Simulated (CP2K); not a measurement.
# WO3 (tungsten trioxide) at revPBE-D3(BJ)/TZV2P-MOLOPT-PBE-GTH (core potential), part 2 of 2

CP2K 2026.2.

### 3 The distorted shape

File molecule.xyz:

```xyz
4

O     -0.668958     0.523097     1.665617
W     -0.797858    -0.025803     0.045417
O      1.071700    -1.143300    -0.433900
O     -0.843658     1.359397    -0.965683
```

File run.inp:

```
&GLOBAL
  PROJECT_NAME run
  RUN_TYPE ENERGY
  PRINT_LEVEL MEDIUM
&END GLOBAL

&FORCE_EVAL
  METHOD Quickstep
  &DFT
    BASIS_SET_FILE_NAME BASIS_MOLOPT_UZH
    POTENTIAL_FILE_NAME POTENTIAL_UZH
    CHARGE 0
    MULTIPLICITY 1
    &QS
      METHOD GPW
      EPS_DEFAULT 1.0E-10
    &END QS
    &MGRID
      CUTOFF 400
      REL_CUTOFF 50
      NGRIDS 4
    &END MGRID
    &POISSON
      PERIODIC NONE
      POISSON_SOLVER MULTIPOLE
    &END POISSON
    &SCF
      SCF_GUESS ATOMIC
      EPS_SCF 1.0E-06
      MAX_SCF 50
      &OT ON
        MINIMIZER CG
        PRECONDITIONER FULL_ALL
      &END OT
      &OUTER_SCF
        EPS_SCF 1.0E-06
        MAX_SCF 10
      &END OUTER_SCF
    &END SCF
    &XC
      &XC_FUNCTIONAL
        &PBE
          PARAMETRIZATION REVPBE
        &END PBE
      &END XC_FUNCTIONAL
      &VDW_POTENTIAL
        POTENTIAL_TYPE PAIR_POTENTIAL
        &PAIR_POTENTIAL
          TYPE DFTD3(BJ)
          PARAMETER_FILE_NAME dftd3.dat
          REFERENCE_FUNCTIONAL revPBE
          R_CUTOFF 15
        &END PAIR_POTENTIAL
      &END VDW_POTENTIAL
    &END XC
    &PRINT
      &MOMENTS
        PERIODIC F
        REFERENCE COM
        MAX_MOMENT 1
      &END MOMENTS
      &MO_CUBES
        NLUMO 1
        NHOMO -1
        WRITE_CUBE F
      &END MO_CUBES
      &HIRSHFELD OFF
      &END HIRSHFELD
    &END PRINT
  &END DFT
  &SUBSYS
    &CELL
      ABC [angstrom] 8.9 9.5 9.6
      PERIODIC NONE
    &END CELL
    &TOPOLOGY
      COORD_FILE_NAME molecule.xyz
      COORD_FILE_FORMAT XYZ
      &CENTER_COORDINATES
      &END CENTER_COORDINATES
    &END TOPOLOGY
    &KIND O
      BASIS_SET TZV2P-MOLOPT-PBE-GTH-q6
      POTENTIAL GTH-PBE-q6
    &END KIND
    &KIND W
      BASIS_SET TZV2P-MOLOPT-PBE-GTH-q14
      POTENTIAL GTH-PBE-q14
    &END KIND
  &END SUBSYS
&END FORCE_EVAL
```

Run with:

```bash
$ OMP_NUM_THREADS=1 cp2k.psmp -i run.inp > run.out 2>&1
```

Standard output:

```text
CP2K| version string:                                       CP2K version 2026.2
 CP2K| Input file name                                                   run.inp

 GLOBAL| Basis set file name                                    BASIS_MOLOPT_UZH
 GLOBAL| Potential file name                                       POTENTIAL_UZH
 GLOBAL| Coordinate file name                                       molecule.xyz
 GLOBAL| Method name                                                        CP2K
 GLOBAL| Project name                                                        run
 GLOBAL| Run type                                                         ENERGY
 GLOBAL| FFT library                                                       FFTW3
 GLOBAL| Diagonalization library                                       ScaLAPACK
 GLOBAL| Global print level                                               MEDIUM
 GLOBAL| Total number of message passing processes                             1
 GLOBAL| Number of threads for this process                                    1
 GLOBAL| CPU model name                                                  UNKNOWN

 CELL| Volume [angstrom^3]:                                           811.680000
 CELL| Vector a [angstrom]:       8.900     0.000     0.000   |a| =     8.900000
 CELL| Vector b [angstrom]:       0.000     9.500     0.000   |b| =     9.500000
 CELL| Vector c [angstrom]:       0.000     0.000     9.600   |c| =     9.600000
 CELL| Angle (b,c), alpha [degree]:                                    90.000000
 CELL| Angle (a,c), beta  [degree]:                                    90.000000
 CELL| Angle (a,b), gamma [degree]:                                    90.000000
 CELL| Numerically orthorhombic:                                             YES
 CELL| Periodicity                                                          NONE

 GENERATE|  Preliminary Number of Bonds generated:                             0
 GENERATE|  Achieved consistency in connectivity generation.

 PW_GRID| Information for grid number                                          1
 PW_GRID| Cutoff [a.u.]                                                     34.5
 PW_GRID| spherical cutoff:                                                   NO
 PW_GRID|   Bounds   1              0      49                Points:          50
 PW_GRID|   Bounds   2              0      49                Points:          50
 PW_GRID|   Bounds   3              0      49                Points:          50
 PW_GRID| Volume element (a.u.^3)  0.4382E-01     Volume (a.u.^3)      5477.4882
 PW_GRID| Grid span                                                    HALFSPACE

 DFT| Spin restricted Kohn-Sham (RKS) calculation                            RKS
 DFT| Multiplicity                                                             1
 DFT| Number of spin states                                                    1
 DFT| Charge                                                                   0
 DFT| Self-interaction correction (SIC)                                       NO
 DFT| Cutoffs: density                                              1.000000E-10
 DFT|          gradient                                             1.000000E-10
 DFT|          tau                                                  1.000000E-10
 DFT|          cutoff_smoothing_range                               0.000000E+00
 DFT| XC density smoothing                                                  NONE
 DFT| XC derivatives                                                          PW

 FUNCTIONAL| PBE:

 vdW POTENTIAL|                                                   Pair Potential
 vdW POTENTIAL|          DFT-D3 (Version 3.1)
 vdW POTENTIAL|          Potential Form: S. Grimme et al, JCP 132: 154104 (2010)
 vdW POTENTIAL|          BJ Damping: S. Grimme et al, JCC 32: 1456 (2011)
 vdW POTENTIAL|          Cutoff Radius [Bohr]:                             28.35
 vdW POTENTIAL|          s6 Scaling Factor:                               1.0000
 vdW POTENTIAL|          a1 Damping Factor:                               0.5238
 vdW POTENTIAL|          s8 Scaling Factor:                               2.3550
 vdW POTENTIAL|          a2 Damping Factor:                               3.5016
 vdW POTENTIAL|          Cutoff for CN calculation:                   0.1000E-05

 QS| Method:                                                                 GPW
 QS| Density plane wave grid type                        NON-SPHERICAL FULLSPACE
 QS| Number of grid levels:                                                    4
 QS| Density cutoff [a.u.]:                                                200.0
 QS| Multi grid cutoff [a.u.]: 1) grid level                               200.0
 QS|                           2) grid level                                66.7
 QS|                           3) grid level                                22.2
 QS|                           4) grid level                                 7.4
 QS| Grid level progression factor:                                          3.0
 QS| Relative density cutoff [a.u.]:                                        25.0
 QS| Interaction thresholds: eps_pgf_orb:                                1.0E-05
 QS|                         eps_filter_matrix:                          0.0E+00
 QS|                         eps_core_charge:                            1.0E-12
 QS|                         eps_rho_gspace:                             1.0E-10
 QS|                         eps_rho_rspace:                             1.0E-10
 QS|                         eps_gvg_rspace:                             1.0E-05
 QS|                         eps_ppl:                                    1.0E-02
[... 132 lines left out ...]
  Decoupling Energy:                                               0.0031981518
[... 5 lines left out ...]
  Decoupling Energy:                                               0.0031610162
[... 5 lines left out ...]
  Decoupling Energy:                                               0.0012926689
[... 5 lines left out ...]
  Decoupling Energy:                                               0.0069695515
[... 5 lines left out ...]
  Decoupling Energy:                                               0.0027149386
[... 5 lines left out ...]
  Decoupling Energy:                                               0.0042089166
[... 5 lines left out ...]
  Decoupling Energy:                                               0.0031200633
[... 5 lines left out ...]
  Decoupling Energy:                                               0.0035626702
[... 5 lines left out ...]
  Decoupling Energy:                                               0.0031155124
[... 5 lines left out ...]
  Decoupling Energy:                                               0.0033386221
[... 5 lines left out ...]
  Decoupling Energy:                                               0.0030638284
[... 5 lines left out ...]
  Decoupling Energy:                                               0.0032495884
[... 5 lines left out ...]
  Decoupling Energy:                                               0.0030711697
[... 5 lines left out ...]
  Decoupling Energy:                                               0.0032453985
[... 5 lines left out ...]
  Decoupling Energy:                                               0.0031407909
[... 5 lines left out ...]
  Decoupling Energy:                                               0.0032639804
[... 5 lines left out ...]
  Decoupling Energy:                                               0.0031762097
[... 5 lines left out ...]
  Decoupling Energy:                                               0.0032691444
[... 5 lines left out ...]
  Decoupling Energy:                                               0.0031856199
[... 5 lines left out ...]
  Decoupling Energy:                                               0.0032511017
[... 5 lines left out ...]
  Decoupling Energy:                                               0.0031823278
[... 5 lines left out ...]
  Decoupling Energy:                                               0.0032300499
[... 5 lines left out ...]
  Decoupling Energy:                                               0.0031849754
[... 5 lines left out ...]
  Decoupling Energy:                                               0.0032468687
[... 5 lines left out ...]
  Decoupling Energy:                                               0.0031880931
[... 5 lines left out ...]
  Decoupling Energy:                                               0.0031963894
[... 5 lines left out ...]
  Decoupling Energy:                                               0.0031791853
[... 5 lines left out ...]
  Decoupling Energy:                                               0.0031900299
[... 5 lines left out ...]
  Decoupling Energy:                                               0.0031788565
[... 5 lines left out ...]
  Decoupling Energy:                                               0.0031960304
[... 5 lines left out ...]
  Decoupling Energy:                                               0.0031858878
[... 5 lines left out ...]
  Decoupling Energy:                                               0.0032018082
[... 5 lines left out ...]
  Decoupling Energy:                                               0.0031911159
[... 15 lines left out ...]
  Core Hamiltonian energy:                                     56.91361736129056
[... 2 lines left out ...]
  Dispersion energy:                                           -0.00571629211700
[... 14 lines left out ...]
  Step     Update method      Time    Convergence         Total energy    Change
[... 5 lines left out ...]
  Decoupling Energy:                                               0.0031848534
[... 5 lines left out ...]
  Decoupling Energy:                                               0.0031971318
[... 5 lines left out ...]
  Decoupling Energy:                                               0.0031959460
[... 5 lines left out ...]
  Decoupling Energy:                                               0.0031928224
[... 1 line left out ...]
  Decoupling Energy:                                               0.0031946347
     7 OT CG       0.15E+00    1.1     0.00002386      -116.1934466986 -4.55E-07
  Decoupling Energy:                                               0.0031946579
     - OT LS       0.99E-01    0.7                     -116.1934467415
  Decoupling Energy:                                               0.0031946507
     8 OT CG       0.99E-01    1.0     0.00002166      -116.1934467573 -5.86E-08
  Decoupling Energy:                                               0.0031946159
     - OT LS       0.10E+00    0.7                     -116.1934468078
  Decoupling Energy:                                               0.0031946140
     9 OT CG       0.10E+00    1.0     0.00000827      -116.1934468079 -5.06E-08
  Decoupling Energy:                                               0.0031939907
     - OT LS       0.10E+00    0.7                     -116.1934468152
  Decoupling Energy:                                               0.0031939974
    10 OT CG       0.10E+00    1.1     0.00001155      -116.1934468152 -7.31E-09
  Decoupling Energy:                                               0.0031957595
     - OT LS       0.52E-01    0.7                     -116.1934468156
  Decoupling Energy:                                               0.0031948903
    11 OT CG       0.52E-01    1.0     0.00000342      -116.1934468224 -7.21E-09
  Decoupling Energy:                                               0.0031949073
     - OT LS       0.18E+00    0.7                     -116.1934468235
  Decoupling Energy:                                               0.0031949489
    12 OT CG       0.18E+00    1.1     0.00000195      -116.1934468246 -2.18E-09
  Decoupling Energy:                                               0.0031949746
     - OT LS       0.51E-01    0.7                     -116.1934468235
  Decoupling Energy:                                               0.0031949561
    13 OT CG       0.51E-01    1.1     0.00000069      -116.1934468248 -1.99E-10

  *** SCF run converged in    13 steps ***

  Electronic density on regular grids:        -32.0000000020       -0.0000000020
  Core density on regular grids:               31.9999999982       -0.0000000018
  Total charge density on r-space grids:       -0.0000000038
  Total charge density g-space grids:          -0.0000000038

  Overlap energy of the core charge distribution:               0.00000237969547
  Self energy of the core charge distribution:               -226.95282703436337
  Core Hamiltonian energy:                                     56.91583407834801
  Hartree energy:                                              71.77361418253557
  Exchange-correlation energy:                                -17.92435413887992
  Dispersion energy:                                           -0.00571629211700

  Total energy:                                              -116.19344682478123

  outer SCF iter =    2 RMS gradient =   0.69E-06 energy =       -116.1934468248
  outer SCF loop converged in   2 iterations or  124 steps

 !-----------------------------------------------------------------------------!
                     Mulliken Population Analysis

 #  Atom  Element  Kind  Atomic population                           Net charge
       1     O        1          6.389333                             -0.389333
       2     W        2         12.653949                              1.346051
       3     O        1          6.566071                             -0.566071
       4     O        1          6.390646                             -0.390646
 # Total charge                             32.000000                 -0.000000

 !-----------------------------------------------------------------------------!

 ELECTRIC/MAGNETIC MOMENTS
  Reference Point [Bohr]              6.94072976      8.82975129      8.51209461
  Charges
    Electronic=    -32.00000000    Core=    32.00000000    Total=    -0.00000000
  Dipoles are based on the traditional operator.
  Dipole moment [Debye]
    X= -0.5288225E+01 Y= -0.1698636E+01 Z= -0.1854687E+00  Total=      5.5574354

  Eigenvalues of the occupied subspace spin            1
 ---------------------------------------------
      -2.98404964     -1.69454446     -1.69320232     -1.67351992
      -0.88240667     -0.87055976     -0.78364046     -0.40139381
      -0.39400939     -0.37764779     -0.36325640     -0.36015023
      -0.30448072     -0.29517614     -0.25120458     -0.23101291
 Fermi Energy [eV] :   -6.286181

  Using OT eigensolver for additional unoccupied orbitals spin            1
  Lowest Eigenvalues of the unoccupied subspace spin            1
 -----------------------------------------------------
 OT| Eigensolver reached convergence in 269 iterations
      -0.21796616

 HOMO - LUMO gap [eV] :    0.355020

 ENERGY| Total FORCE_EVAL ( QS ) energy [hartree]           -116.193446824781233

 MEMORY| Estimated peak process memory [MiB]                                 700

 -------------------------------------------------------------------------------
 ----                             MULTIGRID INFO                            ----
 -------------------------------------------------------------------------------
 count for grid        1:          32568          cutoff [a.u.]          200.00
 count for grid        2:          12749          cutoff [a.u.]           66.67
 count for grid        3:           7427          cutoff [a.u.]           22.22
 count for grid        4:           2730          cutoff [a.u.]            7.41
 total gridlevel count  :          55474

 -------------------------------------------------------------------------------
 -                                                                             -
 -                                T I M I N G                                  -
 -                                                                             -
 -------------------------------------------------------------------------------
 SUBROUTINE                       CALLS  ASD         SELF TIME        TOTAL TIME
                                MAXIMUM       AVERAGE  MAXIMUM  AVERAGE  MAXIMUM
 CP2K                                 1  1.0    0.074    0.074  108.856  108.856
 qs_energies                          1  2.0    0.000    0.000  108.372  108.372
 scf_env_do_scf                       1  3.0    0.000    0.000  106.967  106.967
 scf_env_do_scf_inner_loop          124  4.0    0.010    0.010  105.093  105.093
 qs_ks_update_qs_env                126  5.0    0.001    0.001   89.691   89.691
 rebuild_ks_matrix                  124  6.0    0.000    0.000   89.682   89.682
 qs_ks_build_kohn_sham_matrix       124  7.0    0.014    0.014   89.681   89.681
 qs_vxc_create                      124  8.0    0.002    0.002   76.559   76.559
 xc_rho_set_and_dset_create         124 10.0    0.485    0.485   61.931   61.931
 xc_functional_eval                 124 11.0    0.001    0.001   47.126   47.126
 pbe_lda_eval                       124 12.0   47.125   47.125   47.125   47.125
 xc_vxc_pw_create                    63  9.0    0.471    0.471   46.239   46.239
 fft_wrap_pw1pw2                   1565 10.1    0.027    0.027   43.673   43.673
 fft_wrap_pw1pw2_200               1001 11.7    0.207    0.207   41.680   41.680
 xc_exc_calc                         61  9.0    0.296    0.296   30.318   30.318
 -------------------------------------------------------------------------------

 -------------------------------------------------------------------------------
```

Run time: 1.8 min. Hardware: 1 thread of Arm Neoverse V1, shared host; peak memory 0.68 GiB.

### 4 Results

The summary covers parts 1 to 2.

At revPBE-D3(BJ)/TZV2P-MOLOPT-PBE-GTH (core potential):

```
                                                         quantity          value
                                        first shape: total energy  -116.29145 Eh
                                       first shape: dipole moment         5.40 D
                                         first shape: HOMO energy       -7.27 eV
                                         first shape: LUMO energy       -5.44 eV
                                       first shape: HOMO–LUMO gap        1.83 eV
                                   first shape: dispersion energy  -16.02 kJ/mol
                                    distorted shape: total energy  -116.19345 Eh
                                   distorted shape: dipole moment         5.56 D
                                     distorted shape: HOMO energy       -6.29 eV
                                     distorted shape: LUMO energy       -5.93 eV
                                   distorted shape: HOMO–LUMO gap        0.36 eV
                               distorted shape: dispersion energy  -15.01 kJ/mol
energy change with the W2–O3 bond stretched from 1.716 to 2.230 Å       2.667 eV
```

What this shows: With the W2–O3 bond stretched from 1.716 to 2.230 Å the energy rises by 2.67 eV (257 kJ/mol). The first shape isn't relaxed at this level, so the change isn't measured from a minimum.
